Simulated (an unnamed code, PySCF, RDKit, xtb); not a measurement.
# Isomers of C3H8Al−, a sample narrowed down

A sample of isomers of C3H8Al− (charge -1) is drawn. Aim: find which of them has the lowest free energy at 298.15 K, then its properties. The sample is small against all isomers, and the most stable one of this formula need not be in it.

The funnel: GFN2-xTB relaxations, single points with a density functional, relaxations at r2SCAN-D4/def2-SVPD, harmonic vibrations (at GFN2-xTB), and a last energy at a higher level. All values are calculated.

## (1) Drawing up candidates

Isomers were taken from a list of plausible structures; this is a sample, not all of them. That gives 4 candidates.

| label | SMILES | spin |
| --- | --- | --- |
| c017 | C=[C](C)[AlH3-] | singlet |
| c130 | C=[CH][AlH2-][CH3] | singlet |
| c389 | C1[CH2][AlH2-][CH2]1 | singlet |
| c933 | C=C[CH2][AlH3-] | singlet |

Candidates are built by distance geometry, with a force field where one applies, in up to four conformers (letters a to d).

## (2) Search with GFN2-xTB

All 4 starts are relaxed the same way. One of them, c389a (taken from a list of plausible isomers, embedded by distance geometry and UFF), in full:

start.xyz reads:

```xyz
12
c389a
C      0.386041     0.043921     1.275923
C     -0.131761    -1.370093     1.150888
C     -0.638571     0.865333     0.575403
Al    -1.746173    -0.673658     0.178455
H      0.496780     0.333285     2.357829
H      1.391501     0.111339     0.773671
H      0.459200    -2.032411     0.527857
H     -0.430956    -1.815864     2.130291
H     -1.738399    -1.123899    -1.351552
H     -3.115283    -0.783359     1.066715
H     -0.269766     1.372373    -0.328767
H     -1.149500     1.597459     1.309280
```

Started as:

```sh
xtb start.xyz --gfn 2 --opt --chrg -1
```

Log (excerpt; [...] marks lines left out):

```text
* xtb version 6.7.1
[...]
          :  # basis functions                  30          :
[...]
          :  # electrons                        24          :
[...]
          :  Hamiltonian                  GFN2-xTB          :
[...]
          :  net charge                         -1          :
          :  unpaired electrons                  0          :
[...]
   *** convergence criteria satisfied after 13 iterations ***
[...]
   *** GEOMETRY OPTIMIZATION CONVERGED AFTER 7 ITERATIONS ***
[...]
   *** convergence criteria satisfied after 3 iterations ***
[...]
         ::                     SUMMARY                     ::
         :::::::::::::::::::::::::::::::::::::::::::::::::::::
         :: total energy             -11.742402946752 Eh    ::
         :: gradient norm              0.000474173248 Eh/a0 ::
         :: HOMO-LUMO gap              5.674216413134 eV    ::
         ::.................................................::
         :: SCC energy               -11.879552228998 Eh    ::
         :: -> isotropic ES            0.131361736602 Eh    ::
         :: -> anisotropic ES          0.017978789149 Eh    ::
         :: -> anisotropic XC          0.005149956403 Eh    ::
         :: -> dispersion             -0.008657339282 Eh    ::
         :: repulsion energy           0.137149282246 Eh    ::
         :: add. restraining           0.000000000000 Eh    ::
         :: total charge              -1.000000000000 e     ::
         :::::::::::::::::::::::::::::::::::::::::::::::::::::
[...]
        12        2.0000           -0.1630755              -4.4375 (HOMO)
        13                          0.0454481               1.2367 (LUMO)
[...]
     #   Z          covCN         q      C6AA      α(0)
     1   6          4.183    -0.026    20.943     6.500
     2   6          3.646    -0.172    24.237     7.074
     3   6          3.647    -0.172    24.233     7.074
     4  13          3.766     0.252    96.006    19.966
     5   1          0.924    -0.043     3.914     3.094
     6   1          0.924    -0.042     3.910     3.092
     7   1          0.923    -0.048     4.042     3.144
     8   1          0.923    -0.048     4.034     3.141
     9   1          0.861    -0.303    23.231     7.550
    10   1          0.861    -0.303    23.283     7.558
    11   1          0.923    -0.048     4.039     3.143
    12   1          0.923    -0.048     4.035     3.142
[...]
     #   Z sym  total        # sym  WBO       # sym  WBO       # sym  WBO
 ---------------------------------------------------------------------------
     1   6      3.989 --     6      0.986     5      0.986     2      0.984
                             3      0.984
     2   6      3.825 --     1      0.984     7      0.956     8      0.956
                             4      0.839
     3   6      3.825 --     1      0.984    11      0.956    12      0.956
                             4      0.840
     4  13      3.523 --     3      0.840     2      0.839     9      0.827
                            10      0.827
     5   1      0.998 --     1      0.986
     6   1      0.998 --     1      0.986
     7   1      0.998 --     2      0.956
     8   1      0.998 --     2      0.956
     9   1      0.908 --     4      0.827
[...]
molecular dipole:
                 x           y           z       tot (Debye)
 q only:        2.301       0.990      -0.870
   full:        2.884       1.191      -0.573       8.064
molecular quadrupole (traceless):
[...]
          | TOTAL ENERGY              -11.742402946752 Eh   |
          | GRADIENT NORM               0.000474173248 Eh/α |
          | HOMO-LUMO GAP               5.674216413134 eV   |
           -------------------------------------------------
[...]
```

## (3) The minima found

4 of the 4 relaxations converged. 4 distinct structures remain:

| label | start | SMILES after | spin | energy (kcal/mol) |
| --- | --- | --- | --- | --- |
| c933a | drawn | C=C[CH2][AlH3-] | singlet | 0.0 |
| c017a | drawn | C=[C](C)[AlH3-] | singlet | 2.8 |
| c389a | drawn | C1[CH2][AlH2-][CH2]1 | singlet | 11.0 |
| c130a | drawn | C=[CH][AlH2-][CH3] | singlet | 23.3 |

## (4) Screening with a density functional

A choice of the minima (the low ones first, few conformers of a pattern, up to a cap) and the lowest that fell apart get a single point at r2SCAN-D4/def2-SVPD on the tight-binding geometry, and one at HF/STO-3G for comparison. The lowest singlets are also tried as triplets at the same geometry (label ending in t). The first, c933a:

input.yaml reads:

```yaml
crystal:
  periodic: [false, false, false]
  atoms:
    - {symbol: C, position_ang: [1.532233, -0.057921, 1.210844]}
    - {symbol: C, position_ang: [0.464208, -0.848097, 1.103930]}
    - {symbol: C, position_ang: [-0.609168, -0.737997, 0.121919]}
    - {symbol: Al, position_ang: [-2.371853, 0.139045, 0.821531]}
    - {symbol: H, position_ang: [1.706134, 0.751069, 0.517970]}
    - {symbol: H, position_ang: [2.244066, -0.152438, 2.018515]}
    - {symbol: H, position_ang: [0.337884, -1.635317, 1.843388]}
    - {symbol: H, position_ang: [-0.272013, -0.171143, -0.757805]}
    - {symbol: H, position_ang: [-0.904181, -1.738595, -0.229815]}
    - {symbol: H, position_ang: [-2.171042, 1.731715, 0.921267]}
    - {symbol: H, position_ang: [-3.494575, -0.233219, -0.279896]}
    - {symbol: H, position_ang: [-2.762732, -0.481547, 2.255165]}
basis:
  gaussian: {orbitals: def2-SVPD}
total_charge: -1
hamiltonian: {xc: {name: r2SCAN}, dispersion: d4}
scf: {lower_state_search: "off"}
```

Started as:

```sh
dft run input.yaml --threads 4 --pin off --max-ram 7830MiB --events-out events.jsonl --progress --plain --runs-dir runs
```

Log (excerpt; [...] marks lines left out):

```text
Warning: RAYON_NUM_THREADS=4 ignored (pool sized by the plan → 4); use --threads N
Functional definition: r2SCAN
  name "r2SCAN"
[...]
1248 factors; their error is unknown
[...]
mean field -9831.54772937 eV, -361.3027149918 hartree, gradient 8.0e-6 eV, S^2 0.000000; 0 other end points of the search recorded, 0 dependent functions left out
reference -9831.54774947 eV, -361.3027157305 hartree; 20, 20 occupied and 128, 128 virtual orbitals, 1248 factors
Total energy: -9831.61497624 eV, -361.3051862689 hartree
Checks for a lower state left out: stability, starts, cluster_reference, orbital_swaps, neighbouring_geometries, increment
```

It took 2.5 s on 4 threads of Arm Neoverse N1, shared host; peak memory 0.17 GiB.

Relative energies in kcal/mol, each column from its lowest structure that stays in one piece:

| label | SMILES | spin | GFN2-xTB | HF/STO-3G | r2SCAN-D4/def2-SVPD |
| --- | --- | --- | --- | --- | --- |
| c130a | C=[CH][AlH2-][CH3] | singlet | 23.3 | 12.3 | 0.0 |
| c933a | C=C[CH2][AlH3-] | singlet | 0.0 | 28.8 | 0.2 |
| c389a | C1[CH2][AlH2-][CH2]1 | singlet | 11.0 | 0.0 | 1.0 |
| c017a | C=[C](C)[AlH3-] | singlet | 2.8 | 28.6 | 4.8 |
| c933at | C=C[CH2][AlH3-] | triplet | – | – | 87.8 |
| c130at | C=[CH][AlH2-][CH3] | triplet | – | – | 92.8 |
| c389at | C1[CH2][AlH2-][CH2]1 | triplet | – | – | 102.9 |

## (5) Third filter: density-functional geometries

4 candidates are relaxed at r2SCAN-D4/def2-SVPD (chosen among the lowest in one piece). The first, c130a:

input.yaml reads:

```yaml
crystal:
  periodic: [false, false, false]
  atoms:
    - {symbol: C, position_ang: [0.503348, 0.104235, 2.714491]}
    - {symbol: C, position_ang: [-0.087184, -0.898202, 2.070360]}
    - {symbol: C, position_ang: [-1.677954, 0.389556, -0.624098]}
    - {symbol: Al, position_ang: [-0.386707, -1.045301, 0.049761]}
    - {symbol: H, position_ang: [0.838082, 0.986273, 2.182933]}
    - {symbol: H, position_ang: [0.697080, 0.130343, 3.790492]}
    - {symbol: H, position_ang: [-0.375432, -1.738993, 2.723712]}
    - {symbol: H, position_ang: [1.023599, -0.873408, -0.726269]}
    - {symbol: H, position_ang: [-0.991335, -2.520290, -0.232037]}
    - {symbol: H, position_ang: [-1.879264, 0.294700, -1.701115]}
    - {symbol: H, position_ang: [-2.667055, 0.374317, -0.143595]}
    - {symbol: H, position_ang: [-1.306585, 1.415866, -0.491256]}
basis:
  gaussian: {orbitals: def2-SVPD}
total_charge: -1
hamiltonian: {xc: r2scan, dispersion: d4}
relax: {f_tol: 0.006}
scf: {lower_state_search: off}
```

Started as:

```sh
dft run input.yaml --threads 4 --pin off --max-ram 7830MiB --events-out events.jsonl --progress --plain --runs-dir runs
```

Log (excerpt; [...] marks lines left out):

```text
Warning: RAYON_NUM_THREADS=4 ignored (pool sized by the plan → 4); use --threads N
[...]
Functional definition: r2SCAN
  name "r2SCAN"
[...]
1248 factors; their error is unknown
[...]
mean field -9831.56157450 eV, -361.3032237910 hartree, gradient 3.3e-6 eV, S^2 0.000000; 0 other end points of the search recorded, 0 dependent functions left out
[...]
reference -9831.56159426 eV, -361.3032245171 hartree; 20, 20 occupied and 128, 128 virtual orbitals, 1248 factors
relax step   1: F+E_penalty+E_count = -9831.62570884 eV  Δ(F+E_penalty+E_count) = +0.000e0 eV  max|allowed force component| = 7.424e-1 eV/Å  Δτ_max = 0.0000 Å  (19 SCF iters, accepted)
[...]
relax step   6: F+E_penalty+E_count = -9831.66625951 eV  Δ(F+E_penalty+E_count) = +4.885e-3 eV  max|allowed force component| = 1.820e-1 eV/Å  Δτ_max = 0.0814 Å  (19 SCF iters, rejected (line search))
[...]
Atom 3 at    -0.335596    -0.851841     0.049087 Å, force     0.000754    -0.000255    -0.000033 eV/Å
Atom 4 at     1.716745     0.207340     2.259441 Å, force     0.001255     0.000669     0.000042 eV/Å
Atom 5 at     0.795235    -0.004019     3.859550 Å, force    -0.000574    -0.000247     0.000907 eV/Å
Atom 6 at    -1.107114    -0.905040     2.688198 Å, force     0.001384     0.001011     0.001374 eV/Å
Atom 7 at     1.102401    -0.366117    -0.590849 Å, force    -0.000202     0.000111    -0.000039 eV/Å
Atom 8 at    -0.616771    -2.443064    -0.286966 Å, force    -0.000170    -0.000281    -0.000235 eV/Å
Atom 9 at    -1.977406     0.147268    -1.778394 Å, force     0.000132    -0.000315    -0.000035 eV/Å
Atom 10 at    -2.838554    -0.028493    -0.239450 Å, force    -0.000208     0.000505    -0.000031 eV/Å
Atom 11 at    -1.735113     1.338061    -0.484831 Å, force    -0.000358    -0.000125     0.000211 eV/Å
Dipole moment:    -0.205287     0.361879     0.544690 e Å
Checks for a lower state left out: stability, starts, cluster_reference, orbital_swaps, neighbouring_geometries, increment
```

It took 56 s on 4 threads of Arm Neoverse N1, shared host; peak memory 0.18 GiB.

Energy change by step (eV): 0.0000, -0.0365, -0.0363, -0.0435, -0.0454, -0.0406, -0.0467, -0.0478, -0.0507, -0.0571, -0.0584, -0.0681, -0.0793, -0.0822, -0.0847, -0.0870, -0.0873, -0.0875, -0.0875, -0.0875, -0.0875.

After the run. Bond lengths: C1–C2 1.348 Å, C2–Al4 2.025 Å, C3–Al4 2.026 Å, C1–H5 1.099 Å, C1–H6 1.103 Å, C2–H7 1.108 Å, Al4–H8 1.647 Å, Al4–H9 1.650 Å, C3–H10 1.107 Å, C3–H11 1.107 Å, C3–H12 1.107 Å. Some angles: C1–C2–Al4 126.6°, C2–Al4–C3 109.2°, C1–C2–H7 113.6°, Al4–C2–H7 119.8°, C2–C1–H5 121.0°, C2–C1–H6 123.9°, C2–Al4–H8 108.1°, C2–Al4–H9 108.8°, C3–Al4–H8 110.9°, C3–Al4–H9 109.0°.

## (6) The relaxed candidates

| label | spin | r2SCAN-D4/def2-SVPD (kcal/mol) | r2SCAN-D4/def2-SVPD, relaxed (kcal/mol) | time |
| --- | --- | --- | --- | --- |
| c389a | singlet | 1.0 | 0.0 | 48 s |
| c130a | singlet | 0.0 | 0.6 | 56 s |
| c933a | singlet | 0.2 | 1.5 | 30 s |
| c017a | singlet | 4.8 | 4.1 | 59 s |

c389a: Bond lengths: C1–C2 1.553 Å, C1–C3 1.553 Å, C2–Al4 2.044 Å, C3–Al4 2.044 Å, C1–H5 1.117 Å, C1–H6 1.107 Å, C2–H7 1.105 Å, C2–H8 1.108 Å, Al4–H9 1.645 Å, Al4–H10 1.647 Å, C3–H11 1.105 Å, C3–H12 1.108 Å. Some angles: C1–C2–Al4 85.3°, C2–C1–C3 104.6°, C1–C3–Al4 85.3°, C2–Al4–C3 73.9°, C1–C2–H7 114.2°, C1–C2–H8 109.6°, Al4–C2–H7 127.1°, Al4–C2–H8 111.0°, C2–C1–H5 114.9°, C2–C1–H6 108.3°.

c130a: Bond lengths: C1–C2 1.348 Å, C2–Al4 2.025 Å, C3–Al4 2.026 Å, C1–H5 1.099 Å, C1–H6 1.103 Å, C2–H7 1.108 Å, Al4–H8 1.647 Å, Al4–H9 1.650 Å, C3–H10 1.107 Å, C3–H11 1.107 Å, C3–H12 1.107 Å. Some angles: C1–C2–Al4 126.6°, C2–Al4–C3 109.2°, C1–C2–H7 113.6°, Al4–C2–H7 119.8°, C2–C1–H5 121.0°, C2–C1–H6 123.9°, C2–Al4–H8 108.1°, C2–Al4–H9 108.8°, C3–Al4–H8 110.9°, C3–Al4–H9 109.0°.

c933a: Bond lengths: C1–C2 1.353 Å, C2–C3 1.467 Å, C3–Al4 2.070 Å, C1–H5 1.096 Å, C1–H6 1.094 Å, C2–H7 1.101 Å, C3–H8 1.104 Å, C3–H9 1.105 Å, Al4–H10 1.637 Å, Al4–H11 1.644 Å, Al4–H12 1.641 Å. Some angles: C1–C2–C3 128.4°, C2–C3–Al4 112.1°, C1–C2–H7 116.5°, C3–C2–H7 114.9°, C2–C1–H5 121.3°, C2–C1–H6 121.3°, C2–C3–H8 112.2°, C2–C3–H9 111.5°, Al4–C3–H8 108.1°, Al4–C3–H9 103.5°.

c017a: Bond lengths: C1–C2 1.349 Å, C2–C3 1.510 Å, C2–Al4 2.036 Å, C1–H5 1.106 Å, C1–H6 1.096 Å, C3–H7 1.109 Å, C3–H8 1.105 Å, C3–H9 1.105 Å, Al4–H10 1.647 Å, Al4–H11 1.647 Å, Al4–H12 1.641 Å. Some angles: C1–C2–C3 118.4°, C1–C2–Al4 122.9°, C3–C2–Al4 118.7°, C2–C1–H5 122.4°, C2–C1–H6 121.7°, C2–C3–H7 113.2°, C2–C3–H8 110.7°, C2–C3–H9 110.7°, C2–Al4–H10 108.2°, C2–Al4–H11 108.2°.

## (7) Vibrations and thermal terms

The lowest few in one piece go on as finalists. In this search the thermal terms come from GFN2-xTB at its own nearest minimum. The first, c389a:

start.xyz reads:

```xyz
12
c389a
C      0.452323    -0.014042     1.048420
C     -0.223722    -1.381027     1.341000
C     -0.727184     0.951555     0.752163
Al    -1.714917    -0.718755     0.109566
H      1.162060     0.337853     1.835659
H      1.058917    -0.115602     0.127554
H      0.433928    -2.254352     1.180651
H     -0.562303    -1.410626     2.395681
H     -1.469316    -1.066894    -1.479805
H     -3.295781    -0.961014     0.501046
H     -0.448539     1.834094     0.148514
H     -1.152356     1.323235     1.705546
```

Started as:

```sh
xtb start.xyz --gfn 2 --ohess tight --chrg -1
```

Log (excerpt; [...] marks lines left out):

```text
* xtb version 6.7.1
[...]
          :  # basis functions                  30          :
[...]
          :  # electrons                        24          :
[...]
          :  Hamiltonian                  GFN2-xTB          :
[...]
          :  net charge                         -1          :
          :  unpaired electrons                  0          :
[...]
   *** convergence criteria satisfied after 13 iterations ***
[...]
   *** GEOMETRY OPTIMIZATION CONVERGED AFTER 11 ITERATIONS ***
[...]
   *** convergence criteria satisfied after 3 iterations ***
[...]
         ::                     SUMMARY                     ::
         :::::::::::::::::::::::::::::::::::::::::::::::::::::
         :: total energy             -11.744968343040 Eh    ::
         :: gradient norm              0.000197062094 Eh/a0 ::
         :: HOMO-LUMO gap              5.665049220947 eV    ::
         ::.................................................::
         :: SCC energy               -11.883109094336 Eh    ::
         :: -> isotropic ES            0.131528187283 Eh    ::
         :: -> anisotropic ES          0.017069879448 Eh    ::
         :: -> anisotropic XC          0.005100052875 Eh    ::
         :: -> dispersion             -0.008777141563 Eh    ::
         :: repulsion energy           0.138140751297 Eh    ::
         :: add. restraining           0.000000000000 Eh    ::
         :: total charge              -1.000000000000 e     ::
         :::::::::::::::::::::::::::::::::::::::::::::::::::::
[...]
        12        2.0000           -0.1639572              -4.4615 (HOMO)
        13                          0.0442296               1.2035 (LUMO)
[...]
molecular dipole:
                 x           y           z       tot (Debye)
 q only:        2.181       0.971      -0.825
   full:        2.704       1.180      -0.440       7.581
molecular quadrupole (traceless):
[...]
          | TOTAL ENERGY              -11.744968343040 Eh   |
          | TOTAL ENTHALPY            -11.649371936792 Eh   |
          | TOTAL FREE ENERGY         -11.684375581793 Eh   |
          | GRADIENT NORM               0.000197072629 Eh/α |
[...]
```

## (8) Zero-point energy and free-energy terms

As xtb prints them, at 298.15 K, with its own treatment of low modes:

| label | SMILES | spin | lowest mode (cm⁻¹) | zero-point (kcal/mol) | G − E (kcal/mol) |
| --- | --- | --- | --- | --- | --- |
| c389a | C1[CH2][AlH2-][CH2]1 | singlet | 151 | 55.7 | 38.0 |
| c130a | C=[CH][AlH2-][CH3] | singlet | 11i | 52.5 | 32.3 |
| c933a | C=C[CH2][AlH3-] | singlet | 28 | 52.1 | 32.9 |
| c017a | C=[C](C)[AlH3-] | singlet | 52 | 52.4 | 32.9 |

c130a keeps an imaginary mode, a small one that points to a nearly free motion; the harmonic terms are rough for it.

## (9) Energies at the top level

Each finalist gets a single point at CCSD(T)/def2-SVPD + MP2/def2-TZVPPD - MP2/def2-SVPD.

c389a, CCSD(T)/def2-SVPD:

input.yaml reads:

```yaml
crystal:
  periodic: [false, false, false]
  atoms:
    - {symbol: C, position_ang: [0.452323, -0.014042, 1.048420]}
    - {symbol: C, position_ang: [-0.223722, -1.381027, 1.341000]}
    - {symbol: C, position_ang: [-0.727184, 0.951555, 0.752163]}
    - {symbol: Al, position_ang: [-1.714917, -0.718755, 0.109566]}
    - {symbol: H, position_ang: [1.162060, 0.337853, 1.835659]}
    - {symbol: H, position_ang: [1.058917, -0.115602, 0.127554]}
    - {symbol: H, position_ang: [0.433928, -2.254352, 1.180651]}
    - {symbol: H, position_ang: [-0.562303, -1.410626, 2.395681]}
    - {symbol: H, position_ang: [-1.469316, -1.066894, -1.479805]}
    - {symbol: H, position_ang: [-3.295781, -0.961014, 0.501046]}
    - {symbol: H, position_ang: [-0.448539, 1.834094, 0.148514]}
    - {symbol: H, position_ang: [-1.152356, 1.323235, 1.705546]}
basis:
  gaussian:
    orbitals: def2-SVPD
total_charge: -1
correlation:
  method: ccsd_t
  frozen_orbitals: {Al: 5, C: 1, H: 0}
```

Started as:

```sh
dft run input.yaml --threads 4 --pin off --max-ram 7830MiB --events-out events.jsonl --progress --plain --runs-dir runs
```

Log (excerpt; [...] marks lines left out):

```text
Warning: RAYON_NUM_THREADS=4 ignored (pool sized by the plan → 4); use --threads N
Functional definition: HF
  name "HF"
[...]
1450 factors; integrals over basis functions are off by at most 1.1e-3 eV
[...]
mean field -9796.11088753 eV, -360.0004350743 hartree, gradient 2.2e-6 eV, S^2 0.000000; 0 other end points of the search recorded, 0 dependent functions left out
8 core orbitals not correlated: weight in the atoms' cores, before any rotation towards them, 1.000 or more for the frozen orbitals, at most 0.000 for the correlated occupied ones
reference -9796.11088753 eV, -360.0004350743 hartree; 12, 12 occupied and 128, 128 virtual orbitals, 1450 factors
second order -14.82249384 eV of doubles, -0.00000000 eV of singles
cycle   1  -15.78346696 eV  change   -9.6e-1 eV  update   9.1e-2
[...]
cycle   9  -16.32471914 eV  change   -1.3e-6 eV  update   1.8e-5
perturbative correction -0.57965381 eV, -0.0213018845 hartree
Total energy: -9813.01526048 eV, -360.6216593220 hartree
```

It took 20 s on 4 threads of Arm Neoverse N1, shared host; peak memory 1.2 GiB.

## (10) c389a at MP2/def2-TZVPPD

input.yaml: that of step 9 with these lines changed.

```diff
@@ -17,6 +17,6 @@
   gaussian:
-    orbitals: def2-SVPD
+    orbitals: def2-TZVPPD.json
 total_charge: -1
 correlation:
-  method: ccsd_t
+  method: mp2
   frozen_orbitals: {Al: 5, C: 1, H: 0}
```

The basis set def2-TZVPPD is read from a file made from the Basis Set Exchange's data (not shown).

Started as:

```sh
dft run input.yaml --threads 4 --pin off --max-ram 7830MiB --events-out events.jsonl --progress --plain --runs-dir runs
```

Log:

```text
Warning: RAYON_NUM_THREADS=4 ignored (pool sized by the plan → 4); use --threads N
Functional definition: HF
  name "HF"
  exchange = exact_x
  correlation = 0
1662 factors; integrals over basis functions are off by at most 1.4e-3 eV
mean field evaluation 1: about -9799.4000 eV, gradient 2.5e1 eV
mean field evaluation 2: about -9799.4963 eV, gradient 2.5e1 eV
mean field evaluation 4: about -9801.6755 eV, gradient 3.8e0 eV
mean field evaluation 8: about -9801.7193 eV, gradient 1.9e-1 eV
mean field -9801.71943812 eV, -360.2065455068 hartree, gradient 1.4e-6 eV, S^2 0.000000; 0 other end points of the search recorded, 0 dependent functions left out
8 core orbitals not correlated: weight in the atoms' cores, before any rotation towards them, 1.000 or more for the frozen orbitals, at most 0.000 for the correlated occupied ones
reference -9801.71943812 eV, -360.2065455068 hartree; 12, 12 occupied and 275, 275 virtual orbitals, 1662 factors
second order -17.38774740 eV of doubles, -0.00000000 eV of singles
Total energy: -9819.10718552 eV, -360.8455334379 hartree
```

Wall time 6.9 s (4 threads of Arm Neoverse N1, shared host); peak memory 0.9 GiB.

(Continued in part 2 of 2.)
